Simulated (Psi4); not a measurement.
# HSE06/def2-SVP (core potential) run of HfCl4 (hafnium tetrachloride)

Aim: the vertical ionisation energy of HfCl4 (hafnium tetrachloride) at HSE06/def2-SVP (core potential), from 2 runs. 

The calculation is run with Psi4 1.11.

1 further run of the same task is left out (set aside as unsound or not needed). Runs told in other sessions of the task aren't counted.

## 1. The structure to begin with

HfCl4 has 5 atoms, charge 0, and is taken as a singlet. As SMILES, `[Cl][Hf]([Cl])([Cl])[Cl]`. The shape is that of a PBE0-D4/def2-TZVP optimisation.

Bond lengths: Cl1–Hf2 2.318 Å, Hf2–Cl3 2.318 Å, Hf2–Cl4 2.318 Å, Hf2–Cl5 2.318 Å. Angles: Cl1–Hf2–Cl3 109.5°, Cl1–Hf2–Cl4 109.5°, Cl1–Hf2–Cl5 109.5°, Cl3–Hf2–Cl4 109.5°, Cl3–Hf2–Cl5 109.5°, Cl4–Hf2–Cl5 109.5°.

## 2. Energy and forces at HSE06/def2-SVP (core potential)

calc.py

```python
import psi4

psi4.set_memory(2200000000)
psi4.set_num_threads(1)
psi4.set_output_file('psi4.out', False)

m = psi4.geometry("""
0 1
Cl    -0.09433513    -0.41294295     4.35969266
Hf     0.00022677    -0.00005669     0.00005669
Cl     2.84641887    -2.87570963    -1.67815239
Cl    -3.99146062    -0.77786796    -1.62658176
Cl     1.23915011     4.06657724    -1.05501520
units au
symmetry c1
""")

psi4.set_options({
    'basis': 'def2-SVP',
    'puream': True,
    'e_convergence': 1e-09,
    'd_convergence': 1e-08,
    'scf_type': 'pk',
    'dft_radial_points': 99,
    'dft_spherical_points': 590,
})

E = psi4.gradient('hse06')
print('gradient / Eh bohr^-1')
print(E.np.round(6))
```

Command:

```sh
$ python calc.py
```

psi4.out:

```text
[...]
    !!!  WARNING: ECP capability is in beta. Please check occupations closely.  !!!
[...]
  Running in c1 symmetry.
[...]
  Nuclear repulsion =  428.719924223727617
[...]
  Multiplicity = 1
[...]
  Nalpha       = 40
  Nbeta        = 40
[...]
    Number of basis functions: 104
[...]
   @RKS iter   1: -1887.95274613472134   -2.57853e-01   3.73382e-03 ADIIS/DIIS
[...]
   @RKS iter  10: -1888.02718890012693   -2.13731e-11   8.50911e-09 DIIS
[...]
    Orbital Energies [Eh]
    ---------------------
    Doubly Occupied:
       1A   -101.690995     2A   -101.690957     3A   -101.690953
       4A   -101.690949     5A     -9.536513     6A     -9.536496
       7A     -9.536491     8A     -9.536486     9A     -7.270932
      10A     -7.270915    11A     -7.270912    12A     -7.270905
      13A     -7.268572    14A     -7.268571    15A     -7.268555
      16A     -7.268553    17A     -7.268550    18A     -7.268537
      19A     -7.268535    20A     -7.268533    21A     -2.566480
      22A     -1.402084    23A     -1.402081    24A     -1.402079
      25A     -0.845048    26A     -0.831122    27A     -0.831115
      28A     -0.831110    29A     -0.420849    30A     -0.398018
      31A     -0.398011    32A     -0.398007    33A     -0.382404
      34A     -0.382404    35A     -0.362870    36A     -0.362866
[...]
  @RKS Final Energy: -1888.02718890012693
   => Energetics <=
    Nuclear Repulsion Energy =            428.7199242237276167
    One-Electron Energy =               -3475.3280362077048267
    Two-Electron Energy =                1249.3778801958126223
    DFT Exchange-Correlation Energy =     -90.7969571119621293
    Empirical Dispersion Energy =           0.0000000000000000
    VV10 Nonlocal Energy =                  0.0000000000000000
    Total Energy =                      -1888.0271889001269301
[...]
 Multipole Moments:
 ------------------------------------------------------------------------------------
     Multipole            Electronic (a.u.)      Nuclear  (a.u.)        Total (a.u.)
 ------------------------------------------------------------------------------------
 L = 1.  Multiply by 2.5417464519 to convert [e a0] to [Debye]
 Dipole X            :          0.0094490           -0.0093576            0.0000914
 Dipole Y            :         -0.0023550            0.0023394           -0.0000156
 Dipole Z            :          0.0023812           -0.0023393            0.0000419
 Magnitude           :                                                    0.0001018
[...]
  -Total Gradient:
     Atom            X                  Y                   Z
    ------   -----------------  -----------------  -----------------
       1        0.000085579780     0.000393547927    -0.004242226004
       2       -0.000016671987     0.000004321011    -0.000000842924
       3       -0.002779769834     0.002811028682     0.001628064049
       4        0.003926394012     0.000767620204     0.001598132090
       5       -0.001236302734    -0.003970480102     0.001040174651
[...]
```

The script printed:

```text
gradient / Eh bohr^-1
[[ 8.600e-05  3.940e-04 -4.242e-03]
 [-1.700e-05  4.000e-06 -1.000e-06]
 [-2.780e-03  2.811e-03  1.628e-03]
 [ 3.926e-03  7.680e-04  1.598e-03]
 [-1.236e-03 -3.970e-03  1.040e-03]]
```

Wall time 44 s (1 thread of Intel Xeon Platinum 8375C at 2.90GHz (Ice Lake), shared host); peak memory 1.1 GiB.

## 3. The doublet cation: a single-point energy at UHSE06/def2-SVP (core potential)

calc.in

```
memory 2.2 GB

molecule mol {
  1 2
  Cl    -0.049920    -0.218520     2.307050
  Hf     0.000120    -0.000030     0.000030
  Cl     1.506260    -1.521760    -0.888040
  Cl    -2.112190    -0.411630    -0.860750
  Cl     0.655730     2.151940    -0.558290
  symmetry c1
}

set {
  reference uks
  puream true
  e_convergence 1e-09
  d_convergence 1e-08
  scf_type pk
  dft_radial_points 99
  dft_spherical_points 590
  maxiter 100
}

e_tot, wfn = energy('hse06/def2-SVP', return_wfn=True)
oeprop(wfn, 'DIPOLE', 'QUADRUPOLE', 'MAYER_INDICES', title='HSE06')
print_variables()
```

Command:

```sh
$ psi4 -i calc.in -o calc.out -n 1
```

calc.out:

```text
[...]
    !!!  WARNING: ECP capability is in beta. Please check occupations closely.  !!!
[...]
  Running in c1 symmetry.
[...]
  Nuclear repulsion =  428.719924123806209
[...]
  Multiplicity = 2
[...]
  Nalpha       = 40
  Nbeta        = 39
[...]
    Number of basis functions: 104
[...]
   @UKS iter   1: -1887.53015243737377    1.16664e-01   3.15847e-03 DIIS/ADIIS
[...]
   @UKS iter  30: -1887.60052803138524   -3.63798e-12   8.14962e-09 DIIS
[...]
   @S^2 Observed:                7.589743053E-01
[...]
    Orbital Energies [Eh]
    ---------------------
    Alpha Occupied:
       1A   -101.909462     2A   -101.909423     3A   -101.909420
       4A   -101.909418     5A     -9.753949     6A     -9.753931
       7A     -9.753927     8A     -9.753924     9A     -7.490782
      10A     -7.490761    11A     -7.490758    12A     -7.490746
      13A     -7.486836    14A     -7.486818    15A     -7.486817
      16A     -7.486812    17A     -7.484150    18A     -7.484133
      19A     -7.484120    20A     -7.484119    21A     -2.763183
      22A     -1.599406    23A     -1.599118    24A     -1.599117
      25A     -1.057335    26A     -1.043644    27A     -1.043642
      28A     -1.043598    29A     -0.620604    30A     -0.600228
      31A     -0.600227    32A     -0.598557    33A     -0.595150
      34A     -0.581552    35A     -0.573058    36A     -0.573057
[...]
  @UKS Final Energy: -1887.60052803138524
   => Energetics <=
    Nuclear Repulsion Energy =            428.7199241238062086
    One-Electron Energy =               -3458.5806951626555019
    Two-Electron Energy =                1232.7558566181726292
    DFT Exchange-Correlation Energy =     -90.4956136107085882
    Empirical Dispersion Energy =           0.0000000000000000
    VV10 Nonlocal Energy =                  0.0000000000000000
    Total Energy =                      -1887.6005280313852381
  UHF NO Occupations:
  HONO-2 :   38  A 1.9991200
  HONO-1 :   39  A 1.9977167
[...]
 Multipole Moments:
 ------------------------------------------------------------------------------------
     Multipole            Electronic (a.u.)      Nuclear  (a.u.)        Total (a.u.)
 ------------------------------------------------------------------------------------
 L = 1.  Multiply by 2.5417464519 to convert [e a0] to [Debye]
 Dipole X            :          0.0095100           -0.0093575            0.0001525
 Dipole Y            :         -0.0023650            0.0023394           -0.0000257
 Dipole Z            :          0.0023530           -0.0023394            0.0000137
 Magnitude           :                                                    0.0001553
 L = 2.  Multiply by 1.3450342976 to convert [e a0^2] to [Debye ang]
 Quadrupole XX       :       -481.8489927          434.8302592          -47.0187335
 Quadrupole XY       :         -0.0502969           -0.0440328           -0.0943298
[...]
```

It took 83 s on 1 thread of Intel Xeon Platinum 8375C at 2.90GHz (Ice Lake), shared host; peak memory 1.1 GiB.

## 4. Results

At HSE06/def2-SVP (core potential):

| quantity | value |
| --- | --- |
| singlet HfCl4: total energy | -1888.02719 Eh |
| singlet HfCl4: dipole moment | 0.00 D |
| singlet HfCl4: HOMO energy | -9.34 eV |
| singlet HfCl4: LUMO energy | -2.55 eV |
| singlet HfCl4: HOMO–LUMO gap | 6.79 eV |
| singlet HfCl4: largest force on an atom | 0.222 eV/Å |
| doublet cation: total energy | -1887.60053 Eh |
| doublet cation: HOMO energy (highest over α and β) | -14.43 eV |
| doublet cation: LUMO energy (lowest over α and β) | -13.88 eV |
| doublet cation: ⟨S²⟩ | 0.759 |
| vertical ionisation energy (to the doublet cation) | 11.610 eV |

In words: The vertical ionisation energy comes to 11.61 eV (268 kcal/mol). The negative HOMO energy of the first species, 9.34 eV, lies 2.27 eV below that difference.
